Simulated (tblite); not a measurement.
**GFN2-xTB run of C5H14OSn (SnHMe2(OiPr))**

What is the electrostatic solvation energy at fixed shape (ddCPCM, ε = 80.2) of C5H14OSn (SnHMe2(OiPr)) at GFN2-xTB? 

Program for the calculation: tblite 0.8.0.

1 further run of the same task is left out (set aside as unsound or not needed).

### 1 Starting point

The species is C5H14OSn (21 atoms), meant as a singlet with charge 0. SMILES: `[H][Sn]([CH3])([CH3])[O]C(C)C`. Geometry: a GFN2-xTB relaxation, a rough one for these elements and not checked as a minimum. This is one conformer, not always the lowest.

Some bond lengths: Sn1–C3 2.167 Å, Sn1–C7 2.187 Å, Sn1–O11 1.995 Å, O11–C12 1.398 Å, C12–C13 1.527 Å, C12–C14 1.524 Å, Sn1–H2 1.726 Å, C3–H4 1.084 Å, C3–H5 1.085 Å, C3–H6 1.083 Å, C7–H8 1.085 Å, C7–H9 1.085 Å, C7–H10 1.083 Å, C12–H15 1.101 Å, C13–H16 1.087 Å, C13–H17 1.087 Å. Some angles: C3–Sn1–C7 114.7°, C3–Sn1–O11 98.6°, C7–Sn1–O11 107.8°, Sn1–O11–C12 130.2°, O11–C12–C13 106.7°, O11–C12–C14 112.7°, C13–C12–C14 110.7°, Sn1–C3–H4 110.6°, Sn1–C3–H5 107.9°, Sn1–C3–H6 110.5°.

### 2 A calculation of the kind “dissociation” at GFN2-xTB

molecule.sdf reads:

```

     RDKit          3D

 21 20  0  0  0  0  0  0  0  0999 V2000
    1.0743    1.1332    0.3000 Sn  0  0  0  0  0  4  0  0  0  0  0  0
    1.2057    1.3545    2.0068 H   0  0  0  0  0  0  0  0  0  0  0  0
    2.9781    0.8930   -0.7077 C   0  0  0  0  0  0  0  0  0  0  0  0
    3.5428    1.8174   -0.6813 H   0  0  0  0  0  0  0  0  0  0  0  0
    2.7777    0.6209   -1.7385 H   0  0  0  0  0  0  0  0  0  0  0  0
    3.5576    0.1048   -0.2422 H   0  0  0  0  0  0  0  0  0  0  0  0
   -0.2700    2.5908   -0.6223 C   0  0  0  0  0  0  0  0  0  0  0  0
   -1.2035    2.6699   -0.0758 H   0  0  0  0  0  0  0  0  0  0  0  0
   -0.4770    2.2572   -1.6339 H   0  0  0  0  0  0  0  0  0  0  0  0
    0.2045    3.5641   -0.6582 H   0  0  0  0  0  0  0  0  0  0  0  0
    0.3271   -0.6849   -0.0394 O   0  0  0  0  0  0  0  0  0  0  0  0
   -0.6858   -1.3819    0.6257 C   0  0  0  0  0  0  0  0  0  0  0  0
   -0.9255   -2.6666   -0.1639 C   0  0  0  0  0  0  0  0  0  0  0  0
   -1.9735   -0.5760    0.7456 C   0  0  0  0  0  0  0  0  0  0  0  0
   -0.3458   -1.6476    1.6386 H   0  0  0  0  0  0  0  0  0  0  0  0
   -1.2834   -2.4186   -1.1597 H   0  0  0  0  0  0  0  0  0  0  0  0
   -1.6585   -3.2900    0.3408 H   0  0  0  0  0  0  0  0  0  0  0  0
    0.0081   -3.2135   -0.2586 H   0  0  0  0  0  0  0  0  0  0  0  0
   -1.8013    0.3061    1.3618 H   0  0  0  0  0  0  0  0  0  0  0  0
   -2.2974   -0.2562   -0.2416 H   0  0  0  0  0  0  0  0  0  0  0  0
   -2.7541   -1.1767    1.2039 H   0  0  0  0  0  0  0  0  0  0  0  0
  2  1  1  0
  3  1  1  0
  4  3  1  0
  5  3  1  0
  6  3  1  0
  7  1  1  0
  8  7  1  0
  9  7  1  0
 10  7  1  0
 11  1  1  0
 12 11  1  0
 13 12  1  0
 14 12  1  0
 15 12  1  0
 16 13  1  0
 17 13  1  0
 18 13  1  0
 19 14  1  0
 20 14  1  0
 21 14  1  0
M  END
$$$$
```

job.py reads:

```python
import json
import numpy as np
from tblite.interface import Calculator
from rdkit import Chem

mol = Chem.MolFromMolFile("molecule.sdf", removeHs=False, sanitize=False)
symbols = [a.GetSymbol() for a in mol.GetAtoms()]
numbers = np.array([a.GetAtomicNum() for a in mol.GetAtoms()])
positions = mol.GetConformer().GetPositions() / 0.5291772

def run(atoms, charge, uhf):
    calc = Calculator("GFN2-xTB", numbers[atoms], positions[atoms], charge=charge, uhf=uhf)
    calc.set("verbosity", 0)
    return calc.singlepoint()

wfn = run(list(range(len(numbers))), 0, 0)
a, b = [0, 1, 2, 3, 4, 5, 6, 7, 8, 9, 10, 11, 12, 13, 14, 15, 16, 17, 19, 20], [18]  # atoms on either side of the bond
channels = [[0, 1, 0, 1], [1, 0, -1, 0]]  # charge and unpaired electrons of a, then of b
print(f"whole molecule: E = {wfn.get('energy'):.8f} Eh")
print("fragment a:", " ".join(symbols[i] for i in a), "  fragment b:", " ".join(symbols[i] for i in b))
de = []
for qa, na, qb, nb in channels:
    ea, eb = run(a, qa, na).get("energy"), run(b, qb, nb).get("energy")
    de.append(float(ea + eb - wfn.get("energy")))
    print(f"a({qa:+d}, {na}) + b({qb:+d}, {nb}): E(a) = {ea:.6f}, E(b) = {eb:.6f} Eh, snapping energy {de[-1] * 627.5095:.3f} kcal/mol")
out = {k: np.asarray(wfn.get(k)).tolist() for k in ("energy", "gradient", "charges", "dipole", "orbital-energies", "orbital-occupations")}
out.update(symbols=symbols, positions=(positions * 0.529177210903).tolist(), snap=de)
json.dump(out, open("results.json", "w"))
```

The run is started by

```sh
$ python job.py
```

What it wrote:

```text
whole molecule: E = -23.96937085 Eh
fragment a: Sn H C H H H C H H H O C C C H H H H H H   fragment b: H
a(+0, 1) + b(+0, 1): E(a) = -23.359231, E(b) = -0.393483 Eh, snapping energy 135.955 kcal/mol
a(+1, 0) + b(-1, 0): E(a) = -22.904022, E(b) = -0.610747 Eh, snapping energy 285.267 kcal/mol
```

Run time: 0.57 s. Hardware: 1 thread of Intel Xeon at 2.50GHz (Skylake/Cascade Lake), shared host.

### 3 A calculation of the kind “dissociation” at GFN2-xTB (ddCPCM ε = 80.2)

run.py reads:

```python
import json
import numpy as np
from tblite.interface import Calculator

symbols = ["Sn", "H", "C", "H", "H", "H", "C", "H", "H", "H", "O", "C", "C", "C", "H", "H", "H", "H", "H", "H", "H"]
numbers = np.array([50, 1, 6, 1, 1, 1, 6, 1, 1, 1, 8, 6, 6, 6, 1, 1, 1, 1, 1, 1, 1])
positions = np.array([  # bohr
    [2.030076, 2.141494, 0.566880],
    [2.278367, 2.559672, 3.792397],
    [5.627793, 1.687563, -1.337416],
    [6.694865, 3.434350, -1.287470],
    [5.249017, 1.173312, -3.285270],
    [6.722890, 0.198138, -0.457729],
    [-0.510132, 4.895902, -1.175920],
    [-2.274285, 5.045323, -0.143241],
    [-0.901305, 4.265452, -3.087586],
    [0.386392, 6.735116, -1.243799],
    [0.618186, -1.294349, -0.074512],
    [-1.295955, -2.611431, 1.182326],
    [-1.748904, -5.039087, -0.309783],
    [-3.729431, -1.088426, 1.409055],
    [-0.653524, -3.113418, 3.096486],
    [-2.425369, -4.570567, -2.191515],
    [-3.134073, -6.217123, 0.643924],
    [0.015363, -6.072654, -0.488759],
    [-3.403964, 0.578502, 2.573410],
    [-4.341495, -0.484091, -0.456539],
    [-5.204514, -2.223679, 2.275098],
])

def run(atoms, charge, uhf):
    tb = Calculator("GFN2-xTB", numbers[atoms], positions[atoms], charge=charge, uhf=uhf)
    tb.set("verbosity", 0)
    tb.add("ddX-solvation", 80.2, "cpcm")
    return tb.singlepoint()

wfn = run(list(range(len(numbers))), 0, 0)
a, b = [0, 1, 2, 3, 4, 5, 6, 7, 8, 9, 10, 11, 12, 13, 14, 15, 16, 17, 18, 19], [20]  # atoms on either side of the bond
channels = [[0, 1, 0, 1], [1, 0, -1, 0]]  # charge and unpaired electrons of a, then of b
print(f"whole molecule: E = {wfn.get('energy'):.8f} Eh")
print("fragment a:", " ".join(symbols[i] for i in a), "  fragment b:", " ".join(symbols[i] for i in b))
de = []
for qa, na, qb, nb in channels:
    ea, eb = run(a, qa, na).get("energy"), run(b, qb, nb).get("energy")
    de.append(float(ea + eb - wfn.get("energy")))
    print(f"a({qa:+d}, {na}) + b({qb:+d}, {nb}): E(a) = {ea:.6f}, E(b) = {eb:.6f} Eh, snapping energy {de[-1] * 2625.4996:.3f} kJ/mol")
out = {k: np.asarray(wfn.get(k)).tolist() for k in ("energy", "gradient", "charges", "dipole", "orbital-energies", "orbital-occupations")}
out.update(symbols=symbols, positions=(positions * 0.529177210903).tolist(), snap=de)
json.dump(out, open("results.json", "w"))
```

The run is started by

```sh
$ python run.py
```

What it wrote:

```text
whole molecule: E = -23.97556040 Eh
fragment a: Sn H C H H H C H H H O C C C H H H H H H   fragment b: H
a(+0, 1) + b(+0, 1): E(a) = -23.364089, E(b) = -0.393483 Eh, snapping energy 572.329 kJ/mol
a(+1, 0) + b(-1, 0): E(a) = -22.969776, E(b) = -0.811739 Eh, snapping energy 509.467 kJ/mol
```

It took 4.5 s on 1 thread of Intel Xeon at 2.50GHz (Skylake/Cascade Lake), shared host.

### 4 Outcome

Level: GFN2-xTB.

| quantity | value |
| --- | --- |
| gas phase: total energy | -23.96937 Eh |
| gas phase: dipole moment | 1.77 D |
| gas phase: HOMO energy | -10.49 eV |
| gas phase: LUMO energy | -6.08 eV |
| gas phase: HOMO–LUMO gap | 4.41 eV |
| gas phase: largest force on an atom | 0.024 eV/Å |
| ddCPCM, ε = 80.2: total energy | -23.97556 Eh |
| ddCPCM, ε = 80.2: dipole moment | 2.55 D |
| ddCPCM, ε = 80.2: HOMO energy | -10.76 eV |
| ddCPCM, ε = 80.2: LUMO energy | -6.06 eV |
| ddCPCM, ε = 80.2: HOMO–LUMO gap | 4.69 eV |
| ddCPCM, ε = 80.2: largest force on an atom | 0.595 eV/Å |
| energy change from gas to solvent at fixed shape | -0.168 eV |

What this shows: The solvent model (ddCPCM, ε = 80.2) lowers the energy by 0.17 eV (−3.9 kcal/mol) at the same shape. It holds the electrostatic part alone, without cavity or dispersion terms. The largest force (ddCPCM, ε = 80.2) is 0.59 eV/Å: the shape isn't a stationary point for this species at this level. Mulliken charges (gas phase) run from -0.42 on O11 to +0.24 on Sn1. Mulliken charges (ddCPCM, ε = 80.2) run from -0.49 on O11 to +0.24 on Sn1.
